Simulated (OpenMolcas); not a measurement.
# A workflow on InHClO (SMILES [O][InH][Cl])

We compute a single-point energy (UHF/ANO-R0), then the excited states (CASSCF(3,3)/ANO-R2), then the excited states (MC-PDFT[tOPBE](3,3)/ANO-R2) of InHClO. 

The results are computed with OpenMolcas 26.06.

1 further run of the same task is left out (it didn't finish).

## (1) The molecule

InHClO has 4 atoms, charge 0, and is taken as a doublet. As SMILES, `[O][InH][Cl]`. The shape comes from GFN2-xTB, which is rough for such elements, and wasn't checked as a minimum.

Bond lengths: O1–In2 1.882 Å, In2–Cl3 2.319 Å, In2–H4 1.689 Å. Angles: O1–In2–Cl3 97.0°, O1–In2–H4 137.1°, Cl3–In2–H4 125.9°.

## (2) A single-point energy at UHF/ANO-R0 (sfX2C) (run 1)

Input file struct.xyz:

```xyz
4

O     -1.644180    -0.704670     0.303940
In    -0.082350     0.226210    -0.182000
Cl     1.410830    -1.083340     1.014940
H      0.315700     1.561810    -1.136880
```

Input file step1.input:

```
&GATEWAY
  COORD=struct.xyz
  BASIS=ANO-R0
  GROUP=NoSym

&SEWARD

&SCF
  UHF
  SPIN=2
  PRORBITALS=1 2
```

Command:

```sh
$ export MOLCAS_MEM=1860
$ pymolcas step1.input > step1.log
```

What it wrote:

```text
--- Start Module: gateway ---
[...]
--- Stop Module: gateway /rc=_RC_ALL_IS_WELL_ ---
--- Start Module: seward ---
[...]
      Basis functions           42
--- Stop Module: seward /rc=_RC_ALL_IS_WELL_ ---
[...]
--- Start Module: scf ---
[...]
       Convergence after  22 Iterations
[...]
::    Total SCF energy                              -6414.4560336114
[...]
      Total spin, S                                     0.5400150122
[...]
      Total electronic charge=   75.000000
      Total            charge=   -0.000000
[...]
      Dipole Moment (debye):
      Origin of the operator (angstrom)=    0.0833   -0.1294    0.1096
                   X= -1.8338E+00               Y= -1.1890E-01               Z= -1.6285E-01           Total=  1.8449E+00
      Quadrupole Moment (debye*angstrom):
[...]
--- Stop Module: scf /rc=_RC_ALL_IS_WELL_ ---
[...]
```

It took 5.1 s on 1 thread of Arm Neoverse V1, shared host; peak memory 0.41 GiB.

## (3) The excited states at CASSCF(3,3)/ANO-R2 (sfX2C, RICD fitting, 3 states averaged) (run 2)

struct.xyz is that of step 2.

Input file step2.input:

```
&GATEWAY
 Coord = struct.xyz
 Basis = ANO-R0
 Group = NoSym

&SEWARD

&RASSCF
 FileOrb = $CurrDir/step1.UnaOrb
 Alter = 2
 1 36 37
 1 39 40
 Spin = 2
 Nactel = 3 0 0
 Inactive = 36
 Ras2 = 3
 CIRoot = 3 3 1
 OrbListing = Nothing
>>> COPY $Project.RunFile RUNFIL1
>>> COPY $Project.RasOrb INPORB

&GATEWAY
 Coord = struct.xyz
 Basis = ANO-R2
 Group = NoSym
 RICD

&SEWARD
>>> COPY $Project.RunFile RUNFIL2

&EXPBAS

&RASSCF
 FileOrb = $Project.ExpOrb
 Spin = 2
 Nactel = 3 0 0
 Inactive = 36
 Ras2 = 3
 CIRoot = 3 3 1
 OrbListing = Nothing
 OrbAppear = Compact
```

Command:

```sh
$ export MOLCAS_MEM=1860
$ pymolcas step2.input > step2.log
```

What it wrote:

```text
--- Start Module: gateway ---
[...]
--- Stop Module: gateway /rc=_RC_ALL_IS_WELL_ ---
[...]
      Basis functions           42
[...]
      Number of active orbitals                  3
[...]
      Spin quantum number                      0.5
[...]
      Active orbitals                            3
[...]
      Number of CSFs                             8
[...]
      Number of root(s) required                 3
[...]
      Convergence after 23 iterations
[...]
      printout of CI-coefficients larger than  0.05 for root  1
      energy=   -6414.460414
      conf/sym  111     Coeff  Weight
             1  2u0  -0.96408 0.92945
             6  uud  -0.21237 0.04510
             8  0u2  -0.15616 0.02439
[...]
      Natural orbitals and occupation numbers for root  1
      sym 1:   1.925110   1.000000   0.074890
      Natural orbitals and occupation numbers for root  2
      sym 1:   1.006404   1.986008   0.007587
      Natural orbitals and occupation numbers for root  3
      sym 1:   1.195444   1.000000   0.804556
      ************************************************************************************************************************
      *                                                    Final results                                                     *
[...]
::    RASSCF root number  1 Total energy:  -6414.46041381
::    RASSCF root number  2 Total energy:  -6414.41299495
::    RASSCF root number  3 Total energy:  -6414.28500947
[...]
      Basis functions          154
[...]
--- Start Module: expbas ---
[...]
--- Stop Module: expbas /rc=_RC_ALL_IS_WELL_ ---
--- Start Module: rasscf ---
[...]
      Convergence after 40 iterations
[...]
      Natural orbitals and occupation numbers for root  1
      sym 1:   1.998513   1.000000   0.001488
      Natural orbitals and occupation numbers for root  2
      sym 1:   1.000212   1.999453   0.000335
      Natural orbitals and occupation numbers for root  3
      sym 1:   1.179569   1.000010   0.820422
      ************************************************************************************************************************
      *                                                    Final results                                                     *
[...]
::    RASSCF root number  1 Total energy:  -6414.76898394
::    RASSCF root number  2 Total energy:  -6414.75629220
::    RASSCF root number  3 Total energy:  -6414.51349830
[...]
      Total electronic charge=   75.000000
      Total            charge=   -0.000000
[...]
      Dipole Moment (debye):
      Origin of the operator (angstrom)=    0.0833   -0.1294    0.1096
                   X= -4.1161E+00               Y= -2.6368E+00               Z= -2.7977E+00           Total=  5.6323E+00
      Quadrupole Moment (debye*angstrom):
[...]
--- Stop Module: rasscf /rc=_RC_ALL_IS_WELL_ ---
[...]
```

Wall time 92 s (1 thread of Arm Neoverse V1, shared host); peak memory 0.41 GiB.

The roots found:

```tsv
excited state	energy (eV)
1	0.345
2	6.952
```

## (4) The excited states at MC-PDFT[tOPBE](3,3)/ANO-R2 (sfX2C, RICD fitting, 3 states averaged) (run 3)

struct.xyz is that of step 3.

Input file step3.input:

```
&GATEWAY
COORD=struct.xyz
BASIS=ANO-R2
GROUP=NoSym
RICD
&SEWARD
&RASSCF
FILEORB=$CurrDir/step2.RasOrb
SPIN=2
NACTEL=3 0 0
INACTIVE=36
RAS2=3
CIROOT=3 3 1
ORBLISTING=Nothing
ORBAPPEAR=Compact
CMSI
&MCPDFT
KSDFT=T:OPBE
MSPDFT
```

Command:

```sh
$ export MOLCAS_MEM=1860
$ pymolcas step3.input > step3.log
```

What it wrote:

```text
--- Start Module: gateway ---
[...]
--- Stop Module: gateway /rc=_RC_ALL_IS_WELL_ ---
[...]
      Basis functions          154
[...]
--- Start Module: rasscf ---
[...]
      Number of active orbitals                  3
[...]
      Spin quantum number                      0.5
[...]
      Active orbitals                            3
[...]
      Number of CSFs                             8
[...]
      Number of root(s) required                 3
[...]
      Convergence after  4 iterations
[...]
      printout of CI-coefficients larger than  0.05 for root  1
      energy=   -6414.757950
      conf/sym  111     Coeff  Weight
             1  2u0  -0.66819 0.44648
             2  u20  -0.73722 0.54349
             6  uud   0.09023 0.00814
[...]
      Natural orbitals and occupation numbers for root  1
      sym 1:   1.000281   1.994927   0.004792
      Natural orbitals and occupation numbers for root  2
      sym 1:   1.994895   1.000313   0.004792
      Natural orbitals and occupation numbers for root  3
      sym 1:   1.086711   1.000005   0.913284
      ************************************************************************************************************************
      *                                                    Final results                                                     *
[...]
::    RASSCF root number  1 Total energy:  -6414.75795016
::    RASSCF root number  2 Total energy:  -6414.75380094
::    RASSCF root number  3 Total energy:  -6414.52702335
[...]
      Total electronic charge=   75.000000
      Total            charge=   -0.000000
[...]
      Dipole Moment (debye):
      Origin of the operator (angstrom)=    0.0833   -0.1294    0.1096
                   X= -4.2358E+00               Y= -2.9484E+00               Z= -2.9491E+00           Total=  5.9441E+00
      Quadrupole Moment (debye*angstrom):
[...]
--- Stop Module: rasscf /rc=_RC_ALL_IS_WELL_ ---
[...]
--- Start Module: mcpdft ---
[...]
 ###    WARNING: Deprecation warning: KSDF should be replaced                ###
 ###    with FUNC keyword                                                    ###
 ###############################################################################
[...]
::    MSPDFT root number  1 Total energy:  -6420.36439476
::    MSPDFT root number  2 Total energy:  -6420.35305083
::    MSPDFT root number  3 Total energy:  -6420.07658429
[...]
--- Stop Module: mcpdft /rc=_RC_ALL_IS_WELL_ ---
[...]
```

Wall time 45 s (1 thread of Arm Neoverse V1, shared host); peak memory 0.3 GiB.

The roots found:

```tsv
excited state	energy (eV)
1	0.309
2	7.832
```

## (5) What came out

| quantity | value |
| --- | --- |
| run 1, UHF/ANO-R0: total energy | -6414.45603 Eh |
| run 1, UHF/ANO-R0: dipole moment | 1.84 D |
| run 1, UHF/ANO-R0: HOMO energy (highest over α and β) | -10.11 eV |
| run 1, UHF/ANO-R0: LUMO energy (lowest over α and β) | 0.70 eV |
| run 1, UHF/ANO-R0: ⟨S²⟩ | 0.832 |
| run 2, CASSCF(3,3)/ANO-R2: energy of the lowest of 3 roots | -6414.76898 Eh |
| run 2, CASSCF(3,3)/ANO-R2: dipole moment (CASSCF density) | 4.30 D |
| run 2, CASSCF(3,3)/ANO-R2: lowest excitation energy within this active space | 0.35 eV |
| run 3, MC-PDFT[tOPBE](3,3)/ANO-R2: energy of the lowest of 3 roots | -6420.36439 Eh |
| run 3, MC-PDFT[tOPBE](3,3)/ANO-R2: lowest excitation energy within this active space | 0.31 eV |

In words: The orbitals (run 2, CASSCF(3,3)/ANO-R2) are averaged over several states, so each root lies above its own optimum (it can stand above Hartree-Fock), and forces and dipoles share that bias.
